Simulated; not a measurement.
# Ge2W3: one candidate of a structure search

The task: take a trial cell of Ge2W3 to zero force and stress.

Method: DFT PBE, scalar-relativistic, plane waves, PAW.

## Step 1: The system as given

It takes space group Pm-3m (No. 221, cubic). Conventional cell: a = 4.491 Å, b = 4.491 Å, c = 4.491 Å, α = 90.00°, β = 90.00°, γ = 90.00°. Around Ge (site symmetry m-3m) lie 12 W at 3.18 Å. Ge (site symmetry m-3m) is surrounded by 6 W at 2.25 Å. Around W (site symmetry 4/mmm) lie 2 Ge at 2.25 Å.

As a file:

```
CELL_PARAMETERS angstrom
4.49097 0.00000 0.00000
0.00000 4.49097 0.00000
0.00000 0.00000 4.49097
ATOMIC_POSITIONS crystal
Ge 0.50000 0.50000 0.50000
Ge 0.00000 0.00000 0.00000
W 0.50000 0.00000 0.00000
W 0.00000 0.50000 0.00000
W 0.00000 0.00000 0.50000
```

Recipe of the guess: random cell by space group and Wyckoff sites (Pm-3m, No. 221). Its size is a rough estimate.

## Step 2: The guess as it stands, on a coarse mesh

Contents of input.yaml:

```yaml
crystal:
  lattice:
    - [4.49096741, 0.0, 0.0]
    - [0.0, 4.49096741, 0.0]
    - [0.0, 0.0, 4.49096741]
  atoms:
    - { symbol: Ge, position: [0.5, 0.5, 0.5] }
    - { symbol: Ge, position: [0.0, 0.0, 0.0] }
    - { symbol: W, position: [0.5, 0.0, 0.0] }
    - { symbol: W, position: [0.0, 0.5, 0.0] }
    - { symbol: W, position: [0.0, 0.0, 0.5] }
basis:
  ecutwfc: 420
kpoints:
  mp_grid: { grid: [4, 4, 4] }
hamiltonian:
  xc: pbe
scf:
  occupations: { method: gaussian, width: 0.1 }
  lower_state_search: "off"
output:
  forces: true
  stress: true
  eigenvalues: true
```

Command:

```bash
> dft run input.yaml --threads 1 --pin off --max-ram 2560MiB --backend cpu --events-out ev --progress --plain --runs-dir out
```

What it wrote, cut to the lines that bear on the results:

```text
[...]
SCF converged after 7 iterations
Free energy (F): -39734.851422 eV
[...]
E sigma→0 (E₀):  -39734.835763 eV
Entropy (-TS):   -0.031317 eV (-6.263 meV/atom)
Fermi energy:    16.139756 eV
[...]
--- Forces (eV/Å), atoms counted from 1 ---
  atom   1  Ge     0.00000000    -0.00000000     0.00000000
  atom   2  Ge    -0.00000000     0.00000000     0.00000000
  atom   3  W      0.00000000    -0.00000000    -0.00000000
  atom   4  W      0.00000000     0.00000000    -0.00000000
  atom   5  W      0.00000000     0.00000000    -0.00000000
[...]
--- Stress (GPa, compression-positive) ---
       13.324037       0.000000       0.000000
        0.000000      13.324037       0.000000
        0.000000       0.000000      13.324037
  P = ⅓ Tr σ = 13.3240 GPa (133.240 kbar)
--- Band table (eV; the first three rows and the last of 10) ---
[...]
```

It took 5.8 s on 1 thread of Intel Xeon at 2.50GHz (Skylake/Cascade Lake), shared host; peak memory 0.38 GiB.

From the probe: pressure 13.3 GPa, largest force 0.00 eV/Å, gap on this mesh none (metal). A cheap, loose relaxation comes first.

## Step 3: A loose first relaxation

Changes to input.yaml since step 2:

```diff
@@ -24 +24,6 @@
   eigenvalues: true
+relax:
+  adjacent_minimum: "off"
+  f_tol: 0.04
+  max_steps: 70
+  cell: { stress_tol: 0.4 }
```

Command:

```bash
> dft run input.yaml --threads 1 --pin off --max-ram 2560MiB --backend cpu --events-out ev --progress --plain --runs-dir out
```

What it wrote:

```text
Warning: RAYON_NUM_THREADS=1 ignored (pool sized by the plan → 1); use --threads N
Engine: dft, x86_64-unknown-linux-gnu
Pseudopotentials: kind: paw
Pseudopotential: Ge, paw, valence charge 14, recommended cutoff 420 eV (normal), Ge.paw
Pseudopotential: W, paw, valence charge 14, recommended cutoff 420 eV (normal), W.paw
Functional definition: PBE
  parameter kappa = 0.804
  parameter beta = 0.06672455060314922
  exchange = pbe_x(kappa = kappa, mu = beta*pi^2/3)
  correlation = pbe_c(beta = beta)
Crystal: 5 atoms, lattice volume = 90.577 Å³
Basis set: ecut = 420 eV, 1791 PW (Γ), exchange–correlation on 64×64×64 points (8 copies of the dense FFT grid, shifted against one another)
Bands: 42, of which v1, the nominal top of the filled ones, is band 35 counted from 1 (34 counted from 0)
Symmetry: 48 space group operations
Space group: Pm-3m (ITA 221), of the structure as read, at distance tolerance 4.5e-5 Å
k-points: 10 of 64
Non-local potential: Ge, projectors of the file, l = 0: 2, l = 1: 2, l = 2: 3, l = 3: 1
Non-local potential: W, projectors of the file, l = 0: 3, l = 1: 2, l = 2: 2, l = 3: 1
PAW form: soft (Blöchl's): semilocal exchange-correlation on the pseudo side does not see the compensation charge
PAW one-centre angular grid: Ge, 590 points (default); XC on 64 Gauss nodes
PAW one-centre angular grid: W, 590 points (default); XC on 64 Gauss nodes
Initial density: superposition of atomic densities (neutral atoms: chi_scale 0, normalization atom), corrected by the library's trained network
Initial wavefunctions: pseudopotential atomic-orbital guess
Functional: x = pbe(κ = 0.804, μ = 0.2195149727645171), c = pbe(β = 0.06672455060314922)
SCF iter   1: F=—  HF=-39734.873224 eV  |F-HF|=—  |Δ(HF+E_count)|=         —  Δρ=1.07e-2  dr2=9.23e-2  ethr=1.77e-3  ⟨swp⟩=5.5  Hψ=1644  notcnv=0
preconditioner: auto → Kerker (q_TF=auto, 2.614 Å⁻¹)  [metal: Δε(μ)=0.017 eV  Ē_g=14.370 eV  σ=0.100 eV  W_gap=0.09  n_scr=26 (ndim 8)  ℏωp=26.5 eV  f_vac=0.000  D(μ)=5.86/eV (n_scr^D=56)]
SCF iter   2: F=—  HF=-39734.856861 eV  |F-HF|=—  |Δ(HF+E_count)|=   1.64e-2  Δρ=5.61e-3  dr2=2.72e-2  ethr=1.32e-4  ⟨swp⟩=1.1  Hψ=504  notcnv=0
SCF iter   3: F=—  HF=-39734.851823 eV  |F-HF|=—  |Δ(HF+E_count)|=   5.04e-3  Δρ=8.79e-4  dr2=9.72e-4  ethr=3.88e-5  ⟨swp⟩=2.6  Hψ=663  notcnv=0  defer=2
SCF iter   4: F=—  HF=-39734.851415 eV  |F-HF|=—  |Δ(HF+E_count)|=   4.08e-4  Δρ=3.82e-4  dr2=1.50e-4  ethr=1.39e-6  ⟨swp⟩=2.0  Hψ=606  notcnv=0  defer=2
SCF iter   5: F=—  HF=-39734.851379 eV  |F-HF|=—  |Δ(HF+E_count)|=   3.62e-5  Δρ=7.00e-5  dr2=5.10e-6  ethr=2.15e-7  ⟨swp⟩=2.0  Hψ=630  notcnv=0  defer=2
SCF iter   6: F=—  HF=-39734.851423 eV  |F-HF|=—  |Δ(HF+E_count)|=   4.34e-5  Δρ=2.94e-5  dr2=7.09e-7  ethr=7.29e-9  ⟨swp⟩=2.0  Hψ=633  notcnv=0  defer=2
SCF iter   7: F=-39734.851422 eV  HF=-39734.851422 eV  |F-HF|=1.90e-8  |Δ(HF+E_count)|=   5.58e-7  Δρ=1.06e-5  dr2=8.26e-8  ethr=1.43e-10  ⟨swp⟩=8.9  Hψ=1759  notcnv=0
SCF 1 converged in 7 iterations: F = -39734.851422 eV  dr2 = 8.26e-8
relax step   1: F+E_penalty+E_count = -39734.85142204 eV  Δ(F+E_penalty+E_count) = +0.000e0 eV  max|allowed force component| = 3.631e-29 eV/Å  Δτ_max = 0.0000 Å  P = +13.324 GPa  Ω = 90.577 Å³  (7 SCF iters, dr2 threshold 1.00e-7 eV, accepted)
Crystal: 5 atoms, lattice volume = 100.724 Å³
Basis set: ecut = 420 eV, 1935 PW (Γ), exchange–correlation on 64×64×64 points (8 copies of the dense FFT grid, shifted against one another)
Initial density: handed on by an earlier stage of this run
Initial wavefunctions: those handed on with the density
iter 1 solved again at ethr=3.50e-4 eV; its pass at ethr=3.10e-3 eV (dr2=2.45e-1 eV) is discarded
SCF iter   1: F=—  HF=-39735.167736 eV  |F-HF|=—  |Δ(HF+E_count)|=         —  Δρ=9.30e-3  dr2=2.44e-1  ethr=3.50e-4  ⟨swp⟩=1.0  Hψ=1833  notcnv=0
preconditioner: auto → Kerker (q_TF=auto, 2.568 Å⁻¹)  [metal: Δε(μ)=0.045 eV  Ē_g=4.835 eV  σ=0.100 eV  W_gap=0.25  n_scr=26 (ndim 8)  ℏωp=18.9 eV  f_vac=0.000  D(μ)=7.28/eV (n_scr^D=80)]
SCF iter   2: F=—  HF=-39735.131466 eV  |F-HF|=—  |Δ(HF+E_count)|=   3.63e-2  Δρ=5.53e-3  dr2=9.38e-2  ethr=3.49e-4  ⟨swp⟩=1.0  Hψ=420  notcnv=0
SCF iter   3: F=—  HF=-39735.111317 eV  |F-HF|=—  |Δ(HF+E_count)|=   2.01e-2  Δρ=1.82e-3  dr2=5.05e-3  ethr=1.34e-4  ⟨swp⟩=2.0  Hψ=596  notcnv=0
SCF iter   4: F=—  HF=-39735.108732 eV  |F-HF|=—  |Δ(HF+E_count)|=   2.58e-3  Δρ=7.32e-4  dr2=5.21e-4  ethr=7.22e-6  ⟨swp⟩=2.0  Hψ=677  notcnv=0
SCF iter   5: F=—  HF=-39735.108632 eV  |F-HF|=—  |Δ(HF+E_count)|=   1.00e-4  Δρ=1.35e-4  dr2=2.18e-5  ethr=7.44e-7  ⟨swp⟩=2.0  Hψ=601  notcnv=0
SCF iter   6: F=—  HF=-39735.108637 eV  |F-HF|=—  |Δ(HF+E_count)|=   5.69e-6  Δρ=3.84e-5  dr2=1.84e-6  ethr=3.11e-8  ⟨swp⟩=2.0  Hψ=588  notcnv=0
SCF iter   7: F=—  HF=-39735.108638 eV  |F-HF|=—  |Δ(HF+E_count)|=   2.21e-7  Δρ=1.32e-5  dr2=1.26e-7  ethr=7.14e-10  ⟨swp⟩=6.4  Hψ=1613  notcnv=0
SCF iter   8: F=-39735.108637 eV  HF=-39735.108637 eV  |F-HF|=1.61e-8  |Δ(HF+E_count)|=   2.14e-7  Δρ=5.64e-6  dr2=3.00e-8  ethr=1.80e-10  ⟨swp⟩=4.2  Hψ=1230  notcnv=0
SCF 2 converged in 8 iterations: F = -39735.108637 eV  dr2 = 3.00e-8
relax step   2: F+E_penalty+E_count = -39735.10863748 eV  Δ(F+E_penalty+E_count) = -2.572e-1 eV  max|allowed force component| = 5.746e-30 eV/Å  Δτ_max = 0.0000 Å  P = -3.381 GPa  Ω = 100.724 Å³  energy of the carried Pulay correction = -3.176e-3 eV  (8 SCF iters, dr2 threshold 5.00e-7 eV, accepted)
Crystal: 5 atoms, lattice volume = 98.491 Å³
iter 1 solved again at ethr=1.23e-5 eV; its pass at ethr=3.10e-3 eV (dr2=8.62e-3 eV) is discarded
SCF iter   1: F=—  HF=-39735.138778 eV  |F-HF|=—  |Δ(HF+E_count)|=         —  Δρ=1.85e-3  dr2=8.51e-3  ethr=1.23e-5  ⟨swp⟩=1.9  Hψ=1735  notcnv=0
preconditioner: auto → Kerker (q_TF=auto, 2.577 Å⁻¹)  [metal: Δε(μ)=0.046 eV  Ē_g=14.100 eV  σ=0.100 eV  W_gap=0.25  n_scr=26 (ndim 8)  ℏωp=25.4 eV  f_vac=0.000  D(μ)=7.74/eV (n_scr^D=80)]
SCF iter   2: F=—  HF=-39735.137509 eV  |F-HF|=—  |Δ(HF+E_count)|=   1.27e-3  Δρ=1.10e-3  dr2=3.13e-3  ethr=1.22e-5  ⟨swp⟩=1.0  Hψ=420  notcnv=0
SCF iter   3: F=—  HF=-39735.136875 eV  |F-HF|=—  |Δ(HF+E_count)|=   6.34e-4  Δρ=3.38e-4  dr2=1.60e-4  ethr=4.47e-6  ⟨swp⟩=2.0  Hψ=598  notcnv=0
SCF iter   4: F=—  HF=-39735.136798 eV  |F-HF|=—  |Δ(HF+E_count)|=   7.64e-5  Δρ=1.31e-4  dr2=1.58e-5  ethr=2.29e-7  ⟨swp⟩=2.0  Hψ=640  notcnv=0
SCF iter   5: F=—  HF=-39735.136796 eV  |F-HF|=—  |Δ(HF+E_count)|=   2.20e-6  Δρ=2.40e-5  dr2=6.28e-7  ethr=2.26e-8  ⟨swp⟩=2.1  Hψ=612  notcnv=0
SCF iter   6: F=-39735.136796 eV  HF=-39735.136796 eV  |F-HF|=2.09e-8  |Δ(HF+E_count)|=   2.78e-8  Δρ=8.04e-6  dr2=7.24e-8  ethr=7.14e-10  ⟨swp⟩=5.1  Hψ=1500  notcnv=0
SCF 3 converged in 6 iterations: F = -39735.136796 eV  dr2 = 7.24e-8
relax step   3: F+E_penalty+E_count = -39735.13679610 eV  Δ(F+E_penalty+E_count) = -2.816e-2 eV  max|allowed force component| = 4.991e-29 eV/Å  Δτ_max = 0.0000 Å  P = -0.512 GPa  Ω = 98.491 Å³  energy of the carried Pulay correction = -2.507e-3 eV  (6 SCF iters, dr2 threshold 5.00e-7 eV, accepted)
Crystal: 5 atoms, lattice volume = 98.128 Å³
iter 1 solved again at ethr=3.72e-7 eV; its pass at ethr=3.10e-3 eV (dr2=2.60e-4 eV) is discarded
SCF iter   1: F=—  HF=-39735.137544 eV  |F-HF|=—  |Δ(HF+E_count)|=         —  Δρ=3.17e-4  dr2=2.55e-4  ethr=3.72e-7  ⟨swp⟩=2.0  Hψ=1700  notcnv=0
preconditioner: auto → Kerker (q_TF=auto, 2.579 Å⁻¹)  [metal: Δε(μ)=0.044 eV  Ē_g=14.116 eV  σ=0.100 eV  W_gap=0.24  n_scr=26 (ndim 8)  ℏωp=25.4 eV  f_vac=0.000  D(μ)=7.70/eV (n_scr^D=80)]
SCF iter   2: F=—  HF=-39735.137527 eV  |F-HF|=—  |Δ(HF+E_count)|=   1.75e-5  Δρ=1.87e-4  dr2=8.98e-5  ethr=3.64e-7  ⟨swp⟩=1.0  Hψ=420  notcnv=0
SCF iter   3: F=—  HF=-39735.137509 eV  |F-HF|=—  |Δ(HF+E_count)|=   1.82e-5  Δρ=6.40e-5  dr2=7.00e-6  ethr=1.28e-7  ⟨swp⟩=2.0  Hψ=598  notcnv=0
SCF iter   4: F=—  HF=-39735.137505 eV  |F-HF|=—  |Δ(HF+E_count)|=   3.89e-6  Δρ=2.49e-5  dr2=7.39e-7  ethr=1.00e-8  ⟨swp⟩=2.0  Hψ=639  notcnv=0
iter 5 did not close the SCF: its close was put off for the readings that it lacked (scf_convergence_deferred on its scf_iter line)
SCF iter   5: F=-39735.137505 eV  HF=-39735.137505 eV  |F-HF|=4.43e-8  |Δ(HF+E_count)|=   1.07e-7  Δρ=5.83e-6  dr2=3.99e-8  ethr=1.06e-9  ⟨swp⟩=2.0  Hψ=597  notcnv=0
SCF iter   6: F=-39735.137505 eV  HF=-39735.137505 eV  |F-HF|=5.60e-10  |Δ(HF+E_count)|=   1.34e-8  Δρ=1.52e-6  dr2=3.06e-9  ethr=5.70e-11  ⟨swp⟩=1.5  Hψ=1139  notcnv=0
SCF 4 converged in 6 iterations: F = -39735.137505 eV  dr2 = 3.06e-9
relax step   4: F+E_penalty+E_count = -39735.13750460 eV  Δ(F+E_penalty+E_count) = -7.085e-4 eV  max|allowed force component| = 8.783e-30 eV/Å  Δτ_max = 0.0000 Å  P = -0.014 GPa  Ω = 98.128 Å³  energy of the carried Pulay correction = -2.396e-3 eV  (6 SCF iters, dr2 threshold 5.00e-7 eV, accepted)
Initial wavefunctions: pseudopotential atomic-orbital guess (no wavefunctions were taken with the density)
iter 1 solved again at ethr=9.63e-8 eV; its pass at ethr=3.10e-3 eV (dr2=6.74e-5 eV) is discarded
SCF iter   1: F=—  HF=-39735.132108 eV  |F-HF|=—  |Δ(HF+E_count)|=         —  Δρ=1.50e-3  dr2=5.03e-5  ethr=9.63e-8  ⟨swp⟩=3.1  Hψ=2510  notcnv=0
preconditioner: auto → Kerker (q_TF=auto, 2.579 Å⁻¹)  [metal: Δε(μ)=0.044 eV  Ē_g=14.116 eV  σ=0.100 eV  W_gap=0.24  n_scr=26 (ndim 8)  ℏωp=25.4 eV  f_vac=0.000  D(μ)=7.69/eV (n_scr^D=80)]
SCF iter   2: F=—  HF=-39735.138027 eV  |F-HF|=—  |Δ(HF+E_count)|=   5.92e-3  Δρ=7.60e-4  dr2=1.29e-5  ethr=7.18e-8  ⟨swp⟩=2.0  Hψ=490  notcnv=0
SCF iter   3: F=—  HF=-39735.139925 eV  |F-HF|=—  |Δ(HF+E_count)|=   1.90e-3  Δρ=1.99e-5  dr2=3.37e-8  ethr=1.84e-8  ⟨swp⟩=1.9  Hψ=450  notcnv=0
SCF iter   4: F=—  HF=-39735.139932 eV  |F-HF|=—  |Δ(HF+E_count)|=   6.25e-6  Δρ=3.63e-6  dr2=7.73e-9  ethr=4.81e-11  ⟨swp⟩=2.0  Hψ=676  notcnv=0
iter 5 did not close the SCF: its close was put off for the readings that it lacked (scf_convergence_deferred on its scf_iter line)
SCF iter   5: F=-39735.139932 eV  HF=-39735.139932 eV  |F-HF|=4.51e-10  |Δ(HF+E_count)|=   5.16e-9  Δρ=1.35e-6  dr2=1.36e-9  ethr=1.10e-11  ⟨swp⟩=2.0  Hψ=620  notcnv=0
SCF iter   6: F=-39735.139932 eV  HF=-39735.139932 eV  |F-HF|=9.46e-11  |Δ(HF+E_count)|=  5.82e-11  Δρ=3.91e-7  dr2=2.19e-10  ethr=1.94e-12  ⟨swp⟩=2.1  Hψ=1332  notcnv=0
SCF 5 converged in 6 iterations: F = -39735.139932 eV  dr2 = 2.19e-10
relax step   5: F+E_penalty+E_count = -39735.13993166 eV  Δ(F+E_penalty+E_count) = -2.427e-3 eV  max|allowed force component| = 1.204e-29 eV/Å  Δτ_max = 0.0000 Å  P = -0.011 GPa  Ω = 98.128 Å³  stress off target by 1.14e-2 GPa  SCF on the basis re-selected at this cell (its energy is not comparable with the rows above)  (6 SCF iters)
basis re-selected at this cell: Δ(F+E_penalty+E_count) = -2.427e-3 eV, ΔP = +0.003 GPa vs the last step (what re-selecting the basis moved, of the pressure what is left beyond the Pulay correction that the steps carried, after the strain that the cell walked since its last selection, with what the two solves' SCF thresholds leave and, on support functions, any second-order correction that the steps lacked; it is no measure of the basis error at this ecutwfc). This SCF's stress stands 1.14e-2 GPa from its target on what of the cell is left free (relax.cell.stress_tol is 4.00e-1 GPa) and its largest allowed force component is 1.20e-29 eV/Å (relax.f_tol is 4.00e-2 eV/Å): within both
SCF converged after 6 iterations
Free energy (F): -39735.139932 eV
Harris-Foulkes:  -39735.139932 eV  (|F-HF|=9.46e-11)
Internal energy: -39735.101477 eV  (E = F + TS)
E sigma→0 (E₀):  -39735.120704 eV
Entropy (-TS):   -0.038454 eV (-7.691 meV/atom)
Fermi energy:    14.596615 eV
--- Per-component energies (eV) ---
  E_band       = -701.689631
  E_kinetic    = 1567.419383
  E_local      = -7380.444844  (includes V_loc(G=0)·N_el)
  E_nonlocal   = 845.096973
  E_hartree    = 3052.238753
  E_xc         = -946.126522
  E_vxc        = -837.851253  (∫ρ·V_xc dr)
  E_paw        = -29727.510307  (= ΣΔE_a)
  E_vpaw       = -1000.388270  (= ΣTr[D̂ρ^β])
  E_aug_tail   = 0.000392  (compensation charges beyond the density's cutoff)
  E_ewald      = -7145.775305
  E_smearing   = -0.038454  (= −TS)
  E_closure    = -0.000000  (closes the sum)
  Σ components = -39735.139932   (vs F -39735.139932, Δ=0.00e0)
--- Forces (eV/Å), atoms counted from 1 ---
  atom   1  Ge    -0.00000000    -0.00000000     0.00000000
  atom   2  Ge     0.00000000     0.00000000    -0.00000000
  atom   3  W     -0.00000000     0.00000000     0.00000000
  atom   4  W     -0.00000000     0.00000000     0.00000000
  atom   5  W     -0.00000000     0.00000000    -0.00000000
  max |Σ_I F_I| component: 2.39e-29 eV/Å
--- Stress (GPa, compression-positive) ---
       -0.011368       0.000000       0.000000
        0.000000      -0.011368      -0.000000
        0.000000      -0.000000      -0.011368
  P = ⅓ Tr σ = -0.0114 GPa (-0.114 kbar)
--- Band table (eV; the first three rows and the last of 10) ---
  k-point 0: bands = ["-59.6137", "-59.5962", "-59.5962", "-23.9965", "-23.9965", "-23.9965", "-23.8266", "-23.8266", "-23.8266", "-23.7733", "-23.7733", "-23.7733", "-10.2177", "-10.2177", "-10.2177", "-10.2165", "-10.2165", "-9.8369", "-9.8369", "-9.6902", "-9.6902", "-9.6902", "2.3771", "5.8225", "11.5462", "11.5462", "11.5462", "11.8718", "11.8718", "12.4480", "12.4480", "12.4480", "14.2159", "14.9353", "14.9353", "14.9353", "15.1776", "15.1776", "15.8991", "15.8991", "15.8991", "17.0652"]
  k-point 1: bands = ["-59.6114", "-59.5983", "-59.5962", "-23.9811", "-23.9811", "-23.9785", "-23.8323", "-23.8323", "-23.8275", "-23.8099", "-23.7839", "-23.7839", "-10.2177", "-10.2175", "-10.2175", "-10.2163", "-10.2160", "-9.8368", "-9.7894", "-9.6901", "-9.6847", "-9.6847", "2.8376", "5.9867", "10.2657", "11.4884", "11.4884", "11.6810", "11.8012", "12.0916", "12.0916", "12.3942", "13.2466", "14.6359", "14.7568", "14.7568", "15.1611", "15.2074", "16.3144", "16.6978", "16.6978", "17.2241"]
  k-point 2: bands = ["-59.6079", "-59.6016", "-59.5962", "-23.9621", "-23.9621", "-23.9471", "-23.8597", "-23.8432", "-23.8432", "-23.8285", "-23.7930", "-23.7930", "-10.2176", "-10.2173", "-10.2173", "-10.2161", "-10.2154", "-9.8367", "-9.7422", "-9.6901", "-9.6792", "-9.6792", "3.4888", "5.9804", "9.6782", "10.0037", "11.4709", "11.4709", "11.7661", "11.7661", "11.8410", "13.3099", "13.9786", "14.3216", "14.5480", "14.6067", "14.6067", "15.0390", "15.2816", "17.2257", "17.7980", "17.7980"]
  k-point 9: bands = ["-59.6016", "-59.6016", "-59.6016", "-24.1478", "-23.9292", "-23.9292", "-23.9292", "-23.8439", "-23.8439", "-23.7592", "-23.7592", "-23.7592", "-10.2181", "-10.2181", "-10.2181", "-10.2150", "-10.2150", "-9.6886", "-9.6886", "-9.6685", "-9.6685", "-9.6685", "6.2214", "6.4281", "8.0399", "8.0399", "8.0399", "12.2519", "12.2519", "12.2519", "13.4738", "13.4738", "13.4738", "13.5834", "13.5834", "13.5834", "14.8897", "15.5661", "15.5661", "16.8933", "16.8933", "16.8933"]
--- Relaxed structure (4 steps of the walk, 4 accepted, 1 SCFs on fresh bases) ---
  F+E_penalty+E_count = -39735.13993166 eV   max|allowed force component| = 1.204e-29 eV/Å   (the final SCF, on the basis selected at the relaxed cell)
  cell:  # Å, volume = 98.1280 Å³
    - [4.612442017508369, -8.82717891177483e-34, 2.3271653494679098e-33]
    - [-1.2679038800549302e-33, 4.612442017508369, -1.925929944387236e-34]
    - [2.1987700198420945e-33, -1.925929944387236e-34, 4.612442017508369]
  atoms:
    - { symbol: Ge, position: [0.5, 0.5, 0.5] }
    - { symbol: Ge, position: [-1.4741554724820874e-36, 1.1167844491267078e-38, 6.700706693452018e-38] }
    - { symbol: W, position: [0.5, 4.57881624002182e-37, -1.5634982282991168e-37] }
    - { symbol: W, position: [1.5411625393226637e-36, 0.5, -4.467137795092835e-38] }
    - { symbol: W, position: [6.477349802992216e-37, 1.1167844487408682e-38, 0.5] }
```

It took 29 s on 1 thread of Intel Xeon at 2.50GHz (Skylake/Cascade Lake), shared host; peak memory 0.4 GiB.

The steps of the relaxation:

```csv
step,energy from step 1 (eV/cell),largest force component (eV/Å),pressure (GPa),volume (Å³)
1,0.0000,0.0000,13.32,90.58
2,-0.2572,0.0000,-3.38,100.72
3,-0.2854,0.0000,-0.51,98.49
4,-0.2861,0.0000,-0.01,98.13
5,-0.2885,0.0000,-0.01,98.13
```

Step 1 is the start. Step 5 repeats the geometry before it on a plane-wave basis chosen anew for that cell, so its energy need not be comparable with the rows above.

|  | before | after | change |
| --- | --- | --- | --- |
| a (Å) | 4.491 | 4.612 | +2.7 % |
| b (Å) | 4.491 | 4.612 | +2.7 % |
| c (Å) | 4.491 | 4.612 | +2.7 % |
| volume (Å³/atom) | 18.12 | 19.63 | +8.3 % |
| shortest distance (Å) | 2.245 | 2.306 | +2.7 % |
| space group (0.01 Å) | Pm-3m | Pm-3m | same |

The run keeps the 48 symmetry operations of the start, so it could not have lowered the symmetry.

[end of part 1 of 2]
